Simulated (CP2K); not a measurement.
**CH7NOSi (SMILES CO[SiH2]N) at B3LYP/6-31G(d) (spherical functions)**

What is the energy change on altering one bond length of CH7NOSi at B3LYP/6-31G* (spherical functions)? 

The results are computed with CP2K 2026.2.

6 further runs of the same task are left out: 1 that didn't finish, 5 set aside as unsound or not needed.

### Step 1. The system as given

The species is CH7NOSi (11 atoms), meant as a singlet with charge 0. SMILES: `CO[SiH2]N`. Geometry: relaxed at PBE0-D4/def2-TZVP. This is one conformer, not always the lowest.

Bond lengths: C1–O2 1.407 Å, O2–Si3 1.648 Å, Si3–N4 1.701 Å, C1–H5 1.097 Å, C1–H6 1.091 Å, C1–H7 1.097 Å, Si3–H8 1.488 Å, Si3–H9 1.488 Å, N4–H10 1.007 Å, N4–H11 1.007 Å. Some angles: C1–O2–Si3 122.1°, O2–Si3–N4 112.5°, O2–C1–H5 111.7°, O2–C1–H6 108.5°, O2–C1–H7 111.7°, O2–Si3–H8 108.4°, O2–Si3–H9 108.6°, N4–Si3–H8 108.4°, N4–Si3–H9 108.2°, Si3–N4–H10 120.7°.

### Step 2. A single-point energy at B3LYP/6-31G(d) (spherical functions)

The input, molecule.inp:

```
&FORCE_EVAL
    METHOD Quickstep
    &DFT
        BASIS_SET_FILE_NAME ./6_31gs.basis
        POTENTIAL_FILE_NAME POTENTIAL
        &QS
            METHOD GAPW
            EPS_DEFAULT 1.0E-10
        &END QS
        &MGRID
            CUTOFF 280
            REL_CUTOFF 50
            NGRIDS 4
        &END MGRID
        &POISSON
            PERIODIC NONE
            POISSON_SOLVER MULTIPOLE
        &END POISSON
        &SCF
            SCF_GUESS ATOMIC
            EPS_SCF 1.0E-06
            MAX_SCF 40
            &OT
                MINIMIZER DIIS
                PRECONDITIONER FULL_ALL
            &END OT
            &OUTER_SCF
                EPS_SCF 1.0E-06
                MAX_SCF 5
            &END OUTER_SCF
        &END SCF
        &XC
            &XC_FUNCTIONAL
                &HYB_GGA_XC_B3LYP
                &END HYB_GGA_XC_B3LYP
            &END XC_FUNCTIONAL
            &HF
                FRACTION 0.2
                &SCREENING
                    EPS_SCHWARZ 1.0E-10
                &END SCREENING
                &MEMORY
                    MAX_MEMORY 1050
                &END MEMORY
            &END HF
        &END XC
        &PRINT
            &MOMENTS
                PERIODIC F
                REFERENCE COM
                MAX_MOMENT 1
            &END MOMENTS
            &MO_CUBES
                NLUMO 3
                NHOMO -1
                WRITE_CUBE F
            &END MO_CUBES
            &LOWDIN ON
            &END LOWDIN
            &HIRSHFELD OFF
            &END HIRSHFELD
            &MO_MOLDEN ON
                NDIGITS 8
                NLUMO 3
            &END MO_MOLDEN
        &END PRINT
    &END DFT
    &SUBSYS
        &CELL
            ABC 10.4 12 10.5
            PERIODIC NONE
        &END CELL
        &COORD
            C     -0.655300     1.711900     0.500200
            O     -0.610600     0.508700    -0.227100
            Si     0.533800    -0.642700     0.054300
            N      0.344700    -2.006900    -0.943700
            H      0.258400     2.302900     0.362300
            H     -1.501500     2.301200     0.142400
            H     -0.790700     1.531800     1.573800
            H      0.421900    -1.079900     1.472300
            H      1.874600    -0.055000    -0.212100
            H     -0.403400    -2.661100    -0.783300
            H      0.593600    -1.968000    -1.918400
        &END COORD
        &TOPOLOGY
            &CENTER_COORDINATES
            &END CENTER_COORDINATES
        &END TOPOLOGY
        &KIND C
            BASIS_SET 6-31Gs
            POTENTIAL ALL
            LEBEDEV_GRID 194
            RADIAL_GRID 100
        &END KIND
        &KIND O
            BASIS_SET 6-31Gs
            POTENTIAL ALL
            LEBEDEV_GRID 194
            RADIAL_GRID 100
        &END KIND
        &KIND Si
            BASIS_SET 6-31Gs
            POTENTIAL ALL
            LEBEDEV_GRID 194
            RADIAL_GRID 100
        &END KIND
        &KIND N
            BASIS_SET 6-31Gs
            POTENTIAL ALL
            LEBEDEV_GRID 194
            RADIAL_GRID 100
        &END KIND
        &KIND H
            BASIS_SET 6-31Gs
            POTENTIAL ALL
            LEBEDEV_GRID 194
            RADIAL_GRID 100
        &END KIND
    &END SUBSYS
&END FORCE_EVAL

&GLOBAL
    PROJECT molecule
    RUN_TYPE ENERGY
    PRINT_LEVEL MEDIUM
&END GLOBAL
```

Launch:

```console
OMP_NUM_THREADS=1 cp2k.psmp -i molecule.inp > molecule.out 2>&1
```

The log of the run:

```text
CP2K| version string:                                       CP2K version 2026.2
[...]
 GLOBAL| Method name                                                        CP2K
[...]
 GLOBAL| Run type                                                         ENERGY
[...]
 DFT| Spin restricted Kohn-Sham (RKS) calculation                            RKS
 DFT| Multiplicity                                                             1
[...]
 DFT| Charge                                                                   0
[...]
 FUNCTIONAL| HYB_GGA_XC_B3LYP:
[...]
 QS| Method:                                                                GAPW
[...]
 QS| Density cutoff [a.u.]:                                                140.0
[...]
 QS| Relative density cutoff [a.u.]:                                        25.0
[...]
                             - Atoms:                                         11
[...]
                             - Spherical basis functions:                     74
[...]
 Number of electrons:                                                         42
[...]
     1 OT DIIS     0.15E+00    6.4     0.28120008      -446.4074501257 -4.46E+02
[...]
     6 OT DIIS     0.15E+00    1.7     0.00000087      -461.8301947384 -5.86E-10
  *** SCF run converged in     6 steps ***
[...]
  Overlap energy of the core charge distribution:               0.00000289844204
  Self energy of the core charge distribution:               -285.35616854691767
  Core Hamiltonian energy:                                   -178.99795342399082
  Hartree energy:                                              86.85694995433049
  Exchange-correlation energy:                                -13.35869282833977
  Hartree-Fock Exchange energy:                                -8.59774352656736
[...]
 WARNING : did not converge in ot_eigensolver
 number of iterations          299  exceeded maximum
 current gradient / target gradient   4.6969022590616897E-004  /    1.0000000000000001E-005
[...]
                     Mulliken Population Analysis
 #  Atom  Element  Kind  Atomic population                           Net charge
       1     C        1          6.184146                             -0.184146
       2     O        2          8.546846                             -0.546846
       3     Si       3         13.284060                              0.715940
       4     N        4          7.851840                             -0.851840
       5     H        5          0.860289                              0.139711
       6     H        5          0.847682                              0.152318
       7     H        5          0.860766                              0.139234
       8     H        5          1.115317                             -0.115317
       9     H        5          1.114512                             -0.114512
      10     H        5          0.667298                              0.332702
      11     H        5          0.667244                              0.332756
 # Total charge                             42.000000                  0.000000
[...]
  Dipole moment [Debye]
    X= -0.4011920E+00 Y=  0.8233455E-02 Z= -0.3216704E+00  Total=      0.5142905
[...]
 WARNING : did not converge in ot_eigensolver
 number of iterations          299  exceeded maximum
 current gradient / target gradient   4.6969022635561853E-004  /    1.0000000000000001E-005
[...]
 HOMO - LUMO gap [eV] :    8.478974
 ENERGY| Total FORCE_EVAL ( QS ) energy [hartree]           -461.830194738396870
[...]
```

It took 91 s on 1 thread of Arm Neoverse V1, shared host; peak memory 0.7 GiB.

### Step 3. The distorted shape, same level

The input, job.inp:

```
&FORCE_EVAL
   METHOD QUICKSTEP
   &DFT
      BASIS_SET_FILE_NAME ./6_31gs.basis
      POTENTIAL_FILE_NAME POTENTIAL
      &QS
         METHOD GAPW
         EPS_DEFAULT 1.0E-10
      &END QS
      # real-space grids
      &MGRID
         CUTOFF 280
         REL_CUTOFF 50
         NGRIDS 4
      &END MGRID
      &POISSON
         PERIODIC NONE
         POISSON_SOLVER MULTIPOLE
      &END POISSON
      &SCF
         SCF_GUESS ATOMIC
         EPS_SCF 1.0E-07
         MAX_SCF 80
         ADDED_MOS 10
         &DIAGONALIZATION
            ALGORITHM STANDARD
         &END DIAGONALIZATION
         &MIXING
            METHOD DIRECT_P_MIXING
            ALPHA 0.4
         &END MIXING
      &END SCF
      # exchange and correlation
      &XC
         &XC_FUNCTIONAL
            &HYB_GGA_XC_B3LYP
            &END HYB_GGA_XC_B3LYP
         &END XC_FUNCTIONAL
         # exact exchange
         &HF
            FRACTION 0.2
            &SCREENING
               EPS_SCHWARZ 1.0E-10
            &END SCREENING
            &MEMORY
               MAX_MEMORY 1050
            &END MEMORY
         &END HF
      &END XC
      &PRINT
         &MOMENTS
            PERIODIC F
            REFERENCE COM
            MAX_MOMENT 1
         &END MOMENTS
         &MO ON
            ENERGIES T
            OCCUPATION_NUMBERS T
            NDIGITS 6
            &EACH
               QS_SCF 0
            &END EACH
            ADD_LAST NUMERIC
         &END MO
         &LOWDIN ON
         &END LOWDIN
         &HIRSHFELD OFF
         &END HIRSHFELD
      &END PRINT
   &END DFT
   # structure
   &SUBSYS
      # vacuum box
      &CELL
         ABC 10.4 12 11
         PERIODIC NONE
      &END CELL
      &COORD
         C     -0.779751     1.692450     0.987555
         O     -0.735051     0.489250     0.260255
         Si     0.409349    -0.662150     0.541655
         N      0.220249    -2.026350    -0.456345
         H      0.133949     2.283450     0.849655
         H     -1.625951     2.281750     0.629755
         H     -0.915151     1.512350     2.061155
         H      0.297449    -1.099350     1.959655
         H      1.750149    -0.074450     0.275255
         H     -0.527851    -2.680550    -0.295945
         H      0.593600    -1.968000    -1.918400
      &END COORD
      &TOPOLOGY
         &CENTER_COORDINATES
         &END CENTER_COORDINATES
      &END TOPOLOGY
      &KIND C
         BASIS_SET 6-31Gs
         POTENTIAL ALL
         LEBEDEV_GRID 194
         RADIAL_GRID 100
      &END KIND
      &KIND O
         BASIS_SET 6-31Gs
         POTENTIAL ALL
         LEBEDEV_GRID 194
         RADIAL_GRID 100
      &END KIND
      &KIND Si
         BASIS_SET 6-31Gs
         POTENTIAL ALL
         LEBEDEV_GRID 194
         RADIAL_GRID 100
      &END KIND
      &KIND N
         BASIS_SET 6-31Gs
         POTENTIAL ALL
         LEBEDEV_GRID 194
         RADIAL_GRID 100
      &END KIND
      &KIND H
         BASIS_SET 6-31Gs
         POTENTIAL ALL
         LEBEDEV_GRID 194
         RADIAL_GRID 100
      &END KIND
   &END SUBSYS
&END FORCE_EVAL
&GLOBAL
   PROJECT_NAME job
   RUN_TYPE ENERGY
   PRINT_LEVEL MEDIUM
&END GLOBAL
```

Launch:

```console
OMP_NUM_THREADS=1 cp2k.psmp job.inp > job.out
```

The log of the run, cut to the lines that bear on the results:

```text
CP2K| version string:                                       CP2K version 2026.2
[...]
 GLOBAL| Method name                                                        CP2K
[...]
 GLOBAL| Run type                                                         ENERGY
[...]
 DFT| Spin restricted Kohn-Sham (RKS) calculation                            RKS
 DFT| Multiplicity                                                             1
[...]
 DFT| Charge                                                                   0
[...]
 FUNCTIONAL| HYB_GGA_XC_B3LYP:
[...]
 QS| Method:                                                                GAPW
[...]
 QS| Density cutoff [a.u.]:                                                140.0
[...]
 QS| Relative density cutoff [a.u.]:                                        25.0
[...]
                             - Atoms:                                         11
[...]
                             - Spherical basis functions:                     74
[...]
 Number of electrons:                                                         42
[...]
     1 P_Mix/Diag. 0.40E+00    6.5     0.48679294      -462.2039665457 -4.62E+02
[...]
    16 DIIS/Diag.  0.21E-06    1.9     0.00000009      -461.7468951139  5.12E-13
  *** SCF run converged in    16 steps ***
[...]
  Overlap energy of the core charge distribution:               0.00000266754108
  Self energy of the core charge distribution:               -285.35616854691767
  Core Hamiltonian energy:                                   -179.36107922712631
  Hartree energy:                                              87.19252050175969
  Exchange-correlation energy:                                -13.25258371393409
  Hartree-Fock Exchange energy:                                -8.56441803372495
[...]
                     Mulliken Population Analysis
 #  Atom  Element  Kind  Atomic population                           Net charge
       1     C        1          6.184580                             -0.184580
       2     O        2          8.545377                             -0.545377
       3     Si       3         13.281694                              0.718306
       4     N        4          7.744348                             -0.744348
[...]
  Dipole moment [Debye]
    X= -0.3937326E+00 Y=  0.4928608E-01 Z= -0.3179599E+00  Total=      0.5084811
 ENERGY| Total FORCE_EVAL ( QS ) energy [hartree]           -461.746895113856510
[...]
```

Run time: 36 s. Hardware: 1 thread of Arm Neoverse V1, shared host; peak memory 0.76 GiB.

### Step 4. Outcome

Level: B3LYP/6-31G* (spherical functions).

| quantity | value |
| --- | --- |
| first shape: total energy | -461.83019 Eh |
| first shape: dipole moment | 0.51 D |
| first shape: HOMO energy | -7.17 eV |
| first shape: LUMO energy | 1.31 eV |
| first shape: HOMO–LUMO gap | 8.48 eV |
| distorted shape: total energy | -461.74690 Eh |
| distorted shape: dipole moment | 0.51 D |
| distorted shape: HOMO energy | -7.04 eV |
| distorted shape: LUMO energy | -1.39 eV |
| distorted shape: HOMO–LUMO gap | 5.65 eV |
| energy change with the N4–H11 bond stretched from 1.007 to 1.510 Å | 2.267 eV |

What this shows: With the N4–H11 bond stretched from 1.007 to 1.510 Å the energy rises by 2.27 eV (52 kcal/mol). The first shape isn't relaxed at this level, so the change isn't measured from a minimum.
